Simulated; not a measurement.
# Ni: stackings, part 3 of 4

The question, for Ni: how other stackings of the layers compare in energy and gap. The parent is relaxed first.

DFT PBEsol, scalar-relativistic, plane waves, PAW. Earlier steps stand in the parts before. The cell was made up by rule, so the compound may not exist in this form.

## (4) Relaxing cell and atoms

input.yaml reads:

```yaml
crystal:
  lattice:
    - [2.4491677599, 0.0, 0.0]
    - [-1.22458388, 2.1210414982, 0.0]
    - [0.0, 0.0, 4.0151323503]
  atoms:
    - { symbol: Ni, position: [0.0, 0.0, 0.0], spin: 0.81 }
    - { symbol: Ni, position: [0.3333333333, 0.6666666667, 0.5], spin: 0.81 }
basis:
  ecutwfc: 420
kpoints:
  mp_grid: { grid: [18, 18, 10] }
hamiltonian:
  xc: pbesol
scf:
  occupations: { method: gaussian, width: 0.1 }
output:
  forces: true
  stress: true
  eigenvalues: true
  populations: true
  write_density: true
  write_potential: true
  elf: true
  volumetric_format: npy
magnetization:
  spin_polarized: true
relax:
  adjacent_minimum: "off"
  f_tol: 0.005
  max_steps: 80
  cell: { stress_tol: 0.05 }
```

The run is started by

```sh
$ dft run input.yaml --threads 2 --pin off --max-ram 5120MiB --backend cpu --events-out ev --progress --plain --runs-dir out
```

Standard output:

```text
Warning: RAYON_NUM_THREADS=2 ignored (pool sized by the plan → 2); use --threads N
[... 6 set-up lines as earlier in the session ...]
Crystal: 2 atoms, lattice volume = 20.858 Å³
Basis set: ecut = 420 eV, 391 PW (Γ), exchange–correlation on 36×36×54 points (8 copies of the dense FFT grid, shifted against one another)
Bands: 23, of which v1, the nominal top of the filled ones, is band 18 counted from 1 (17 counted from 0)
[... 2 set-up lines as earlier in the session ...]
Magnetic group: BNS 194.263 (UNI 1493), of the structure as read, at distance tolerance 2.8e-5 Å
k-points: 222 of 3240
[... 5 set-up lines as earlier in the session ...]
Starting moments: Σ|m| = 1.62 μB on 2 of 2 sites
[... 2 set-up lines as earlier in the session ...]
SCF iter   1: F=—  HF=-11608.561015 eV  |F-HF|=—  |Δ(HF+E_count)|=         —  Δρ=8.54e-2 (↑3.49e-2 ↓8.54e-2)  dr2=1.82e0  dr2_m=1.25e-1  M=1.665 μB ∫|m|=1.739 μB  β_m=0.30  ethr=3.10e-3  ⟨swp⟩=4.7  Hψ=37086  notcnv=0
Mixer restart at iter 1: flushing history
preconditioner: auto → none  [metal: Δε(μ)=0.004 eV  Ē_g=9.732 eV  σ=0.100 eV  W_gap=0.02  n_scr=8 (ndim 8)  ℏωp=36.4 eV  f_vac=0.000  D(μ)=3.73/eV (n_scr^D=66)  sad-step TF]
SCF iter   2: F=—  HF=-11608.091351 eV  |F-HF|=—  |Δ(HF+E_count)|=   4.70e-1  Δρ=2.08e-2 (↑2.08e-2 ↓1.55e-2)  dr2=2.59e-2  dr2_m=4.67e-2  M=1.598 μB ∫|m|=1.699 μB  β_m=0.31  ethr=3.10e-3  ⟨swp⟩=2.6  Hψ=19260  notcnv=0  defer=146
SCF iter   3: F=—  HF=-11608.723489 eV  |F-HF|=—  |Δ(HF+E_count)|=         —  Δρ=1.85e-2 (↑1.85e-2 ↓6.73e-3)  dr2=4.01e-2  dr2_m=1.02e-2  M=1.534 μB ∫|m|=1.650 μB  β_m=0.31  ethr=7.20e-5  ⟨swp⟩=2.0  Hψ=18048  notcnv=0  defer=146
Mixer restart at iter 3: flushing history
SCF iter   4: F=—  HF=-11609.188161 eV  |F-HF|=—  |Δ(HF+E_count)|=   4.65e-1  Δρ=8.74e-3 (↑8.74e-3 ↓6.90e-3)  dr2=1.72e-2  dr2_m=1.81e-3  M=1.479 μB ∫|m|=1.606 μB  β_m=0.51  ethr=7.20e-5  ⟨swp⟩=2.0  Hψ=18588  notcnv=0  defer=146
SCF iter   5: F=—  HF=-11609.747408 eV  |F-HF|=—  |Δ(HF+E_count)|=   5.59e-1  Δρ=2.08e-2 (↑5.02e-3 ↓2.08e-2)  dr2=4.33e-2  dr2_m=2.74e-2  M=1.305 μB ∫|m|=1.457 μB  β_m=0.75  ethr=4.79e-5  ⟨swp⟩=2.0  Hψ=20197  notcnv=0  defer=146  recentre
SCF iter   6: F=—  HF=-11609.799488 eV  |F-HF|=—  |Δ(HF+E_count)|=   5.21e-2  Δρ=2.37e-2 (↑4.60e-3 ↓2.37e-2)  dr2=6.74e-2  dr2_m=2.92e-2  M=1.283 μB ∫|m|=1.438 μB  β_m=0.65  ethr=4.79e-5  ⟨swp⟩=1.0  Hψ=11308  notcnv=0  defer=146
SCF iter   7: F=—  HF=-11609.892392 eV  |F-HF|=—  |Δ(HF+E_count)|=   9.29e-2  Δρ=1.89e-2 (↑1.89e-2 ↓9.77e-3)  dr2=1.19e-2  dr2_m=3.85e-2  M=1.279 μB ∫|m|=1.440 μB  β_m=0.66  ethr=4.79e-5  ⟨swp⟩=2.0  Hψ=19809  notcnv=0  defer=147
SCF iter   8: F=—  HF=-11609.860920 eV  |F-HF|=—  |Δ(HF+E_count)|=   3.15e-2  Δρ=1.81e-2 (↑5.14e-3 ↓1.81e-2)  dr2=2.47e-2  dr2_m=2.40e-2  M=1.267 μB ∫|m|=1.424 μB  β_m=0.48  ethr=3.31e-5  ⟨swp⟩=2.1  Hψ=20680  notcnv=0  defer=181
SCF iter   9: F=—  HF=-11609.898575 eV  |F-HF|=—  |Δ(HF+E_count)|=   3.77e-2  Δρ=8.62e-3 (↑8.62e-3 ↓7.57e-3)  dr2=1.87e-4  dr2_m=1.25e-2  M=1.254 μB ∫|m|=1.413 μB  β_m=0.72  ethr=3.31e-5  ⟨swp⟩=2.2  Hψ=18030  notcnv=0  defer=146
SCF iter  10: F=—  HF=-11609.903003 eV  |F-HF|=—  |Δ(HF+E_count)|=   4.43e-3  Δρ=1.48e-3 (↑9.21e-4 ↓1.48e-3)  dr2=4.33e-5  dr2_m=2.70e-4  M=1.236 μB ∫|m|=1.392 μB  β_m=0.55  ethr=5.20e-7  ⟨swp⟩=2.3  Hψ=18710  notcnv=0  defer=149
SCF iter  11: F=—  HF=-11609.903058 eV  |F-HF|=—  |Δ(HF+E_count)|=   5.60e-5  Δρ=2.43e-4 (↑1.75e-4 ↓2.43e-4)  dr2=9.66e-7  dr2_m=7.35e-6  M=1.234 μB ∫|m|=1.390 μB  β_m=0.77  ethr=1.20e-7  ⟨swp⟩=2.0  Hψ=14893  notcnv=0  defer=150
SCF iter  12: F=—  HF=-11609.903059 eV  |F-HF|=—  |Δ(HF+E_count)|=   6.04e-7  Δρ=4.58e-5 (↑1.64e-5 ↓4.58e-5)  dr2=1.17e-7  dr2_m=1.78e-7  M=1.234 μB ∫|m|=1.389 μB  β_m=0.89  ethr=2.68e-9  ⟨swp⟩=2.2  Hψ=18029  notcnv=0  defer=150
SCF iter  13: F=—  HF=-11609.903059 eV  |F-HF|=—  |Δ(HF+E_count)|=   1.33e-7  Δρ=1.10e-5 (↑2.76e-6 ↓1.10e-5)  dr2=8.79e-9  dr2_m=8.36e-9  M=1.234 μB ∫|m|=1.389 μB  β_m=0.87  ethr=3.25e-10  ⟨swp⟩=2.1  Hψ=13877  notcnv=0  defer=150
SCF iter  14: F=-11609.903059 eV  HF=-11609.903059 eV  |F-HF|=2.36e-10  |Δ(HF+E_count)|=   2.19e-9  Δρ=9.48e-7 (↑6.93e-7 ↓9.48e-7)  dr2=3.15e-10  dr2_m=3.85e-12  M=1.234 μB ∫|m|=1.389 μB  ethr=2.44e-11  ⟨swp⟩=7.0  Hψ=58295  notcnv=0
SCF 1 converged in 14 iterations: F = -11609.903059 eV  dr2 = 3.15e-10
relax step   1: F+E_penalty+E_count = -11609.90305921 eV  Δ(F+E_penalty+E_count) = +0.000e0 eV  max|allowed force component| = 1.850e-17 eV/Å  Δτ_max = 0.0000 Å  P = -0.488 GPa  Ω = 20.858 Å³  (14 SCF iters, dr2 threshold 1.00e-7 eV, accepted)
Crystal: 2 atoms, lattice volume = 20.836 Å³
[... 1 set-up line as earlier in the session ...]
Starting moments: Σ|m| = 1.62 μB on 2 of 2 sites; this step starts from the density that it was given
[... 1 set-up line as earlier in the session ...]
iter 1 solved again at ethr=5.54e-8 eV; its pass at ethr=3.10e-3 eV (dr2=1.99e-5 eV) is discarded
SCF iter   1: F=—  HF=-11609.903182 eV  |F-HF|=—  |Δ(HF+E_count)|=         —  Δρ=2.66e-4 (↑1.73e-4 ↓2.66e-4)  dr2=2.04e-5  dr2_m=7.84e-7  M=1.234 μB ∫|m|=1.390 μB  β_m=0.65  ethr=5.54e-8  ⟨swp⟩=2.0  Hψ=47047  notcnv=0
preconditioner: auto → none  [metal: Δε(μ)=0.003 eV  Ē_g=10.464 eV  σ=0.100 eV  W_gap=0.02  n_scr=2 (ndim 8)  ℏωp=36.4 eV  f_vac=0.000  D(μ)=4.18/eV (n_scr^D=84)]
SCF iter   2: F=—  HF=-11609.903190 eV  |F-HF|=—  |Δ(HF+E_count)|=   8.01e-6  Δρ=3.43e-4 (↑2.97e-4 ↓3.43e-4)  dr2=4.33e-5  dr2_m=2.31e-7  M=1.233 μB ∫|m|=1.389 μB  β_m=0.24  ethr=5.54e-8  ⟨swp⟩=2.0  Hψ=18195  notcnv=0
SCF iter   3: F=—  HF=-11609.903176 eV  |F-HF|=—  |Δ(HF+E_count)|=   1.42e-5  Δρ=9.15e-5 (↑5.24e-5 ↓9.15e-5)  dr2=1.15e-6  dr2_m=2.26e-7  M=1.234 μB ∫|m|=1.389 μB  β_m=0.59  ethr=5.54e-8  ⟨swp⟩=2.0  Hψ=14511  notcnv=0
SCF iter   4: F=—  HF=-11609.903178 eV  |F-HF|=—  |Δ(HF+E_count)|=   2.28e-6  Δρ=5.13e-5 (↑1.96e-5 ↓5.13e-5)  dr2=5.93e-7  dr2_m=5.84e-8  M=1.233 μB ∫|m|=1.389 μB  β_m=0.80  ethr=3.20e-9  ⟨swp⟩=2.1  Hψ=16644  notcnv=0
SCF iter   5: F=—  HF=-11609.903179 eV  |F-HF|=—  |Δ(HF+E_count)|=   6.51e-7  Δρ=3.12e-5 (↑8.35e-6 ↓3.12e-5)  dr2=1.64e-7  dr2_m=3.01e-8  M=1.233 μB ∫|m|=1.389 μB  β_m=0.90  ethr=1.65e-9  ⟨swp⟩=2.2  Hψ=13899  notcnv=0
SCF iter   6: F=-11609.903179 eV  HF=-11609.903179 eV  |F-HF|=1.27e-7  |Δ(HF+E_count)|=   4.63e-7  Δρ=2.44e-5 (↑1.39e-5 ↓2.44e-5)  dr2=1.65e-7  dr2_m=7.33e-9  M=1.233 μB ∫|m|=1.389 μB  ethr=4.55e-10  ⟨swp⟩=6.1  Hψ=65315  notcnv=0
SCF 2 converged in 6 iterations: F = -11609.903179 eV  dr2 = 1.65e-7
relax step   2: F+E_penalty+E_count = -11609.90317889 eV  Δ(F+E_penalty+E_count) = -1.197e-4 eV  max|allowed force component| = 7.401e-17 eV/Å  Δτ_max = 0.0000 Å  P = -0.256 GPa  Ω = 20.836 Å³  energy of the carried Pulay correction = +7.401e-6 eV  (6 SCF iters, dr2 threshold 2.00e-7 eV, accepted)
Crystal: 2 atoms, lattice volume = 20.812 Å³
iter 1 solved again at ethr=8.80e-8 eV; its pass at ethr=3.10e-3 eV (dr2=3.17e-5 eV) is discarded
SCF iter   1: F=—  HF=-11609.903269 eV  |F-HF|=—  |Δ(HF+E_count)|=         —  Δρ=4.06e-4 (↑2.13e-4 ↓4.06e-4)  dr2=3.21e-5  dr2_m=3.29e-6  M=1.234 μB ∫|m|=1.389 μB  β_m=0.65  ethr=8.80e-8  ⟨swp⟩=2.1  Hψ=47710  notcnv=0
preconditioner: auto → none  [metal: Δε(μ)=0.002 eV  Ē_g=10.471 eV  σ=0.100 eV  W_gap=0.01  n_scr=2 (ndim 8)  ℏωp=36.4 eV  f_vac=0.000  D(μ)=4.15/eV (n_scr^D=72)]
SCF iter   2: F=—  HF=-11609.903278 eV  |F-HF|=—  |Δ(HF+E_count)|=   9.37e-6  Δρ=4.13e-4 (↑3.52e-4 ↓4.13e-4)  dr2=6.04e-5  dr2_m=7.14e-7  M=1.233 μB ∫|m|=1.388 μB  β_m=0.32  ethr=8.80e-8  ⟨swp⟩=2.0  Hψ=17972  notcnv=0
SCF iter   3: F=—  HF=-11609.903259 eV  |F-HF|=—  |Δ(HF+E_count)|=   1.96e-5  Δρ=1.52e-4 (↑3.03e-5 ↓1.52e-4)  dr2=1.07e-6  dr2_m=9.02e-7  M=1.233 μB ∫|m|=1.389 μB  β_m=0.49  ethr=8.80e-8  ⟨swp⟩=2.7  Hψ=18504  notcnv=0
SCF iter   4: F=—  HF=-11609.903261 eV  |F-HF|=—  |Δ(HF+E_count)|=   2.23e-6  Δρ=4.77e-5 (↑1.43e-5 ↓4.77e-5)  dr2=3.87e-7  dr2_m=8.88e-8  M=1.233 μB ∫|m|=1.388 μB  β_m=0.74  ethr=2.97e-9  ⟨swp⟩=2.3  Hψ=16489  notcnv=0
SCF iter   5: F=—  HF=-11609.903262 eV  |F-HF|=—  |Δ(HF+E_count)|=   1.16e-6  Δρ=2.61e-5 (↑6.20e-6 ↓2.61e-5)  dr2=1.06e-7  dr2_m=2.41e-8  M=1.233 μB ∫|m|=1.388 μB  β_m=0.87  ethr=1.08e-9  ⟨swp⟩=2.0  Hψ=14437  notcnv=0
SCF iter   6: F=-11609.903262 eV  HF=-11609.903262 eV  |F-HF|=3.05e-9  |Δ(HF+E_count)|=   2.25e-7  Δρ=4.50e-6 (↑3.35e-6 ↓4.50e-6)  dr2=3.55e-9  dr2_m=7.73e-10  M=1.233 μB ∫|m|=1.388 μB  ethr=2.94e-10  ⟨swp⟩=6.1  Hψ=63301  notcnv=0
SCF 3 converged in 6 iterations: F = -11609.903262 eV  dr2 = 3.55e-9
relax step   3: F+E_penalty+E_count = -11609.90326212 eV  Δ(F+E_penalty+E_count) = -8.324e-5 eV  max|allowed force component| = 1.850e-17 eV/Å  Δτ_max = 0.0000 Å  P = +0.018 GPa  Ω = 20.812 Å³  energy of the carried Pulay correction = +1.585e-5 eV  (6 SCF iters, dr2 threshold 2.00e-7 eV, accepted)
[... 1 set-up line as earlier in the session ...]
iter 1 solved again at ethr=4.49e-10 eV; its pass at ethr=3.10e-3 eV (dr2=1.62e-7 eV) is discarded
SCF iter   1: F=—  HF=-11609.903249 eV  |F-HF|=—  |Δ(HF+E_count)|=         —  Δρ=3.47e-6 (↑2.83e-6 ↓3.47e-6)  dr2=1.72e-9  dr2_m=5.23e-10  M=1.233 μB ∫|m|=1.388 μB  β_m=0.65  ethr=4.49e-10  ⟨swp⟩=4.5  Hψ=78221  notcnv=0
preconditioner: auto → none  [metal: Δε(μ)=0.002 eV  Ē_g=10.473 eV  σ=0.100 eV  W_gap=0.01  n_scr=2 (ndim 8)  ℏωp=36.4 eV  f_vac=0.000  D(μ)=4.15/eV (n_scr^D=72)]
SCF iter   2: F=—  HF=-11609.903249 eV  |F-HF|=—  |Δ(HF+E_count)|=  2.66e-10  Δρ=2.36e-6 (↑6.62e-7 ↓2.36e-6)  dr2=5.44e-10  dr2_m=1.78e-10  M=1.233 μB ∫|m|=1.388 μB  β_m=0.53  ethr=4.79e-12  ⟨swp⟩=2.0  Hψ=17634  notcnv=0
SCF iter   3: F=—  HF=-11609.903249 eV  |F-HF|=—  |Δ(HF+E_count)|=  2.26e-10  Δρ=1.73e-6 (↑1.73e-6 ↓1.23e-6)  dr2=8.29e-10  dr2_m=5.50e-11  M=1.233 μB ∫|m|=1.388 μB  β_m=0.47  ethr=1.51e-12  ⟨swp⟩=2.0  Hψ=18310  notcnv=0
SCF iter   4: F=—  HF=-11609.903249 eV  |F-HF|=—  |Δ(HF+E_count)|=  2.35e-10  Δρ=4.94e-7 (↑1.04e-7 ↓4.94e-7)  dr2=3.55e-11  dr2_m=1.06e-11  M=1.233 μB ∫|m|=1.388 μB  β_m=0.68  ethr=1.51e-12  ⟨swp⟩=2.4  Hψ=17352  notcnv=0
SCF iter   5: F=—  HF=-11609.903249 eV  |F-HF|=—  |Δ(HF+E_count)|=    0.00e0  Δρ=1.00e-7 (↑1.00e-7 ↓6.63e-8)  dr2=5.38e-13  dr2_m=9.79e-13  M=1.233 μB ∫|m|=1.388 μB  β_m=0.84  ethr=1.00e-12  ⟨swp⟩=1.0  Hψ=10212  notcnv=0
SCF iter   6: F=-11609.903249 eV  HF=-11609.903249 eV  |F-HF|=1.82e-12  |Δ(HF+E_count)|=    0.00e0  Δρ=4.82e-8 (↑1.94e-8 ↓4.82e-8)  dr2=3.76e-13  dr2_m=5.33e-14  M=1.233 μB ∫|m|=1.388 μB  ethr=1.00e-12  ⟨swp⟩=3.6  Hψ=39334  notcnv=0
SCF 4 converged in 6 iterations: F = -11609.903249 eV  dr2 = 3.76e-13
relax step   4: F+E_penalty+E_count = -11609.90324869 eV  Δ(F+E_penalty+E_count) = +1.343e-5 eV  max|allowed force component| = 1.850e-17 eV/Å  Δτ_max = 0.0000 Å  P = +0.019 GPa  Ω = 20.812 Å³  stress off target by 1.91e-2 GPa  SCF on the basis re-selected at this cell (its energy is not comparable with the rows above)  (6 SCF iters)
basis re-selected at this cell: Δ(F+E_penalty+E_count) = +1.343e-5 eV, ΔP = +0.001 GPa vs the last step (what re-selecting the basis moved, of the pressure what is left beyond the Pulay correction that the steps carried, after the strain that the cell walked since its last selection, with what the two solves' SCF thresholds leave and, on support functions, any second-order correction that the steps lacked; it is no measure of the basis error at this ecutwfc). This SCF's stress stands 1.91e-2 GPa from its target on what of the cell is left free (relax.cell.stress_tol is 5.00e-2 GPa) and its largest allowed force component is 1.85e-17 eV/Å (relax.f_tol is 5.00e-3 eV/Å): within both
SCF converged after 6 iterations
Magnetization: 1.2327 μB (18.6164 up, 17.3836 down)
Absolute magnetization: 1.3897 μB (∫|ρ↑−ρ↓|, with the PAW one-centre terms)
Spin contamination: 0.0112 ħ² per cell (⟨S²⟩ above its minimum at these occupations)
Per-site moments (μB) at R_I (Å): [(0.6502787704994388, 1.0084310512657875), (0.6502787704994382, 1.0084310512657875)]
Free energy (F): -11609.903249 eV
Harris-Foulkes:  -11609.903249 eV  (|F-HF|=1.82e-12)
Internal energy: -11609.882480 eV  (E = F + TS)
E sigma→0 (E₀):  -11609.892864 eV
Entropy (-TS):   -0.020769 eV (-10.384 meV/atom)
Fermi energy:    19.064324 eV
--- Per-component energies (eV) ---
  E_band       = -537.803911
  E_kinetic    = 566.448267
  E_local      = -6724.689494  (includes V_loc(G=0)·N_el)
  E_nonlocal   = 1271.998423
  E_hartree    = 2806.198190
  E_xc         = -169.733823
  E_vxc        = -219.691739  (∫ρ·V_xc dr)
  E_paw        = -3188.509539  (= ΣΔE_a)
  E_vpaw       = -1044.266716  (= ΣTr[D̂ρ^β])
  E_aug_tail   = 0.001029  (compensation charges beyond the density's cutoff)
  E_ewald      = -6171.990109
  E_core_change = 0.394578  (= ΣΔE_core)
  E_smearing   = -0.020769  (= −TS)
  E_closure    = -0.000000  (closes the sum)
  Σ components = -11609.903249   (vs F -11609.903249, Δ=0.00e0)
--- Forces (eV/Å), atoms counted from 1 ---
  atom   1  Ni    -0.00000000    -0.00000000     0.00000000
  atom   2  Ni     0.00000000     0.00000000    -0.00000000
  max |Σ_I F_I| component: 9.25e-18 eV/Å
--- Stress (GPa, compression-positive) ---
        0.018269       0.000000       0.000000
        0.000000       0.018269      -0.000000
        0.000000      -0.000000       0.019130
  P = ⅓ Tr σ = 0.0186 GPa (0.186 kbar)
--- Band table (eV; the first three rows and the last of 444) ---
  k-point 0 ↑: bands = ["-84.3735", "-84.3331", "-44.9945", "-44.7956", "-44.7956", "-44.7598", "-44.7598", "-44.7390", "9.5479", "13.8768", "16.4720", "16.5854", "16.5854", "16.8734", "16.8734", "17.3301", "17.3301", "18.3403", "18.3403", "18.4358", "24.8539", "41.8335", "44.1762"]
  k-point 1 ↑: bands = ["-84.3725", "-84.3341", "-44.9884", "-44.7947", "-44.7947", "-44.7607", "-44.7607", "-44.7454", "9.6483", "13.8316", "16.4473", "16.5648", "16.5648", "16.8498", "16.8498", "17.3834", "17.3834", "18.0549", "18.3335", "18.3335", "25.4635", "41.8015", "43.5796"]
  k-point 2 ↑: bands = ["-84.3697", "-84.3369", "-44.9704", "-44.7922", "-44.7922", "-44.7637", "-44.7633", "-44.7633", "9.9458", "13.6578", "16.3784", "16.5248", "16.5248", "16.7862", "16.7862", "17.2718", "17.5183", "17.5183", "18.3083", "18.3083", "26.9673", "41.0521", "42.1177"]
  k-point 221 ↓: bands = ["-83.5108", "-83.5108", "-44.1767", "-44.1767", "-44.1327", "-44.1327", "-44.0066", "-44.0066", "15.8595", "15.8595", "15.8608", "15.8608", "16.6211", "16.6211", "17.9282", "17.9282", "19.1119", "19.1119", "24.8693", "24.8693", "26.5182", "26.5182", "28.6219"]
--- Relaxed structure (3 steps of the walk, 3 accepted, 1 SCFs on fresh bases) ---
  F+E_penalty+E_count = -11609.90324869 eV   max|allowed force component| = 1.850e-17 eV/Å   (the final SCF, on the basis selected at the relaxed cell)
  cell:  # Å, volume = 20.8117 Å³
    - [2.4446813364019087, 2.8814657489778673e-11, -8.996269725635017e-34]
    - [-1.2223406682259086, 2.117156141467337, 8.579133879061423e-34]
    - [-1.474836236173017e-33, 7.725332665668182e-34, 4.02097669578875]
  atoms:
    - { symbol: Ni, position: [9.251858539620026e-18, -5.08852219630634e-17, 0.0] }
    - { symbol: Ni, position: [0.3333333333333333, 0.6666666666666666, 0.5000000000000001] }
--- Löwdin populations: 2 sites ---
  site symbol       q [e]    m [muB]
     0     Ni     17.7796     0.6444
     1     Ni     17.7796     0.6444
  spilling = 0.012245 (of n_electrons = 36.000000)
```

Run time: 58 s. Hardware: 2 threads of AMD EPYC (Zen 3), shared host; peak memory 0.49 GiB.

The steps of the relaxation:

| step | E - E(step 1) (eV/cell) | largest force component (eV/Å) | pressure (GPa) | volume (Å³) |
| --- | --- | --- | --- | --- |
| 1 | 0.0000 | 0.0000 | -0.49 | 20.86 |
| 2 | -0.0001 | 0.0000 | -0.26 | 20.84 |
| 3 | -0.0002 | 0.0000 | 0.02 | 20.81 |
| 4 | -0.0002 | 0.0000 | 0.02 | 20.81 |

Step 1 is the start. Step 4 repeats the geometry before it on a plane-wave basis chosen anew for that cell, so its energy need not be comparable with the rows above.

|  | before | after | change |
| --- | --- | --- | --- |
| a (Å) | 2.449 | 2.445 | -0.2 % |
| b (Å) | 2.449 | 2.445 | -0.2 % |
| c (Å) | 4.015 | 4.021 | +0.1 % |
| volume (Å³/atom) | 10.43 | 10.41 | -0.2 % |
| shortest distance (Å) | 2.449 | 2.445 | -0.2 % |
| space group (0.01 Å) | P6_3/mmc | P6_3/mmc | same |

The run keeps the 24 symmetry operations of the start, so it could not have lowered the symmetry.

By site:

| atom | moment in the atom's sphere (μB) | Löwdin electrons |
| --- | --- | --- |
| Ni1 | 0.65 | 17.78 |
| Ni2 | 0.65 | 17.78 |

The Löwdin counts miss 0.44 of the 36 electrons, which the atomic orbitals do not span, so they are no charges.

Density in a lattice plane of the grid's cell (edges 2.44 and 4.02 Å, at 0.667 of the third edge), which holds Ni.

Ten even steps from ' ' (0.26 e/Å³) to '@' (46.93 e/Å³):
```
                            
                            
                            
                            
                            
                            
                            
      ..::--::..            
    ..==**##++::            
    ::++@@@@**--..          
    ..==**##++::            
      ..::--::..            
                            
                            
                            
                            
                            
                            
                            
                            
```
Columns run along the first of these edges and rows up along the second, over one cell in 14 and 20 even steps from the bottom left corner. Atoms in the plane (fractional): Ni at (0.33, 0.50).

ELF in the same plane.

Ten even steps from '0' (0.17) to '9' (0.66):
```
00012210000110
00012221000000
00122221100000
01111111110000
11000000111111
00000000001111
00112211000111
01235542100110
01368864200010
02479985210010
01368864200010
01235542100110
00112211000111
00000000001111
11000000111111
01111111110000
00122221100000
00012221000000
00012210000110
00012210000111
```
Columns run along the first of these edges and rows up along the second, over one cell in 14 and 20 even steps from the bottom left corner. Atoms in the plane (fractional): Ni at (0.33, 0.50).

Both are smooth fields of the valence electrons: close to the nuclei they are not physical.

Spin density (up less down) in a lattice plane of the grid's cell (edges 2.44 and 4.02 Å, at 0.667 of the third edge), which holds Ni.

Ten even steps from ' ' (-0.01 e/Å³) to '@' (2.13 e/Å³):
```
                            
                            
                            
                            
                            
                            
                            
      ..::--::..            
    ..--**##++::            
    ..++@@@@**--..          
    ..--**##++::            
      ..::--::..            
                            
                            
                            
                            
                            
                            
                            
                            
```
Columns run along the first of these edges and rows up along the second, over one cell in 14 and 20 even steps from the bottom left corner. Atoms in the plane (fractional): Ni at (0.33, 0.50).

## (5) The stacking ABC (kkk)

Close-packed layers are stacked in the order given (one atom a layer) and fully relaxed; h and k in a name mark layers with hexagonal and cubic surroundings. Energies count from the base stacking, -5804.9464 eV an atom.

The cell holds 3 Ni: a = 2.445 Å, b = 2.445 Å, c = 6.031 Å, α = 90.00°, β = 90.00°, γ = 120.00°.

## (6) Relaxation

input.yaml reads:

```yaml
crystal:
  lattice:
    - [2.4446813364, 0.0, 0.0]
    - [-1.2223406682, 2.1171561415, 0.0]
    - [0.0, 0.0, 6.0314650437]
  atoms:
    - { symbol: Ni, position: [0.0, 0.0, 0.0], spin: 0.72 }
    - { symbol: Ni, position: [0.3333333333, 0.6666666667, 0.3333333333], spin: 0.72 }
    - { symbol: Ni, position: [0.6666666667, 0.3333333333, 0.6666666667], spin: 0.72 }
basis:
  ecutwfc: 420
kpoints:
  mp_grid: { grid: [18, 18, 7] }
hamiltonian:
  xc: pbesol
scf:
  occupations: { method: gaussian, width: 0.1 }
output:
  forces: true
  stress: true
  eigenvalues: true
  populations: true
magnetization:
  spin_polarized: true
relax:
  adjacent_minimum: "off"
  f_tol: 0.01
  max_steps: 45
  cell: { stress_tol: 0.05 }
```

The run is started by

```sh
$ dft run input.yaml --threads 2 --pin off --max-ram 5120MiB --backend cpu --events-out ev --progress --plain --runs-dir out
```

Standard output, shortened:

```text
Warning: RAYON_NUM_THREADS=2 ignored (pool sized by the plan → 2); use --threads N
[...]
[... 3 set-up lines as earlier in the session ...]
[...]
Crystal: 3 atoms, lattice volume = 31.217 Å³
Basis set: ecut = 420 eV, 591 PW (Γ), exchange–correlation on 36×36×90 points (8 copies of the dense FFT grid, shifted against one another)
[...]
relax step   2: F+E_penalty+E_count = -17414.93470411 eV  Δ(F+E_penalty+E_count) = -6.456e-4 eV  max|allowed force component| = 9.471e-27 eV/Å  Δτ_max = 0.0000 Å  P = -0.288 GPa  Ω = 31.179 Å³  energy of the carried Pulay correction = +1.357e-5 eV  (7 SCF iters, dr2 threshold 3.00e-7 eV, accepted)
[...]
SCF iter   5: F=—  HF=-17414.935080 eV  |F-HF|=—  |Δ(HF+E_count)|=   2.32e-6  Δρ=1.86e-5 (↑3.72e-6 ↓1.86e-5)  dr2=8.57e-8  dr2_m=1.79e-8  M=1.866 μB ∫|m|=2.101 μB  β_m=0.86  ethr=6.30e-10  ⟨swp⟩=2.2  Hψ=25671  notcnv=0
```

[end of part 3 of 4]
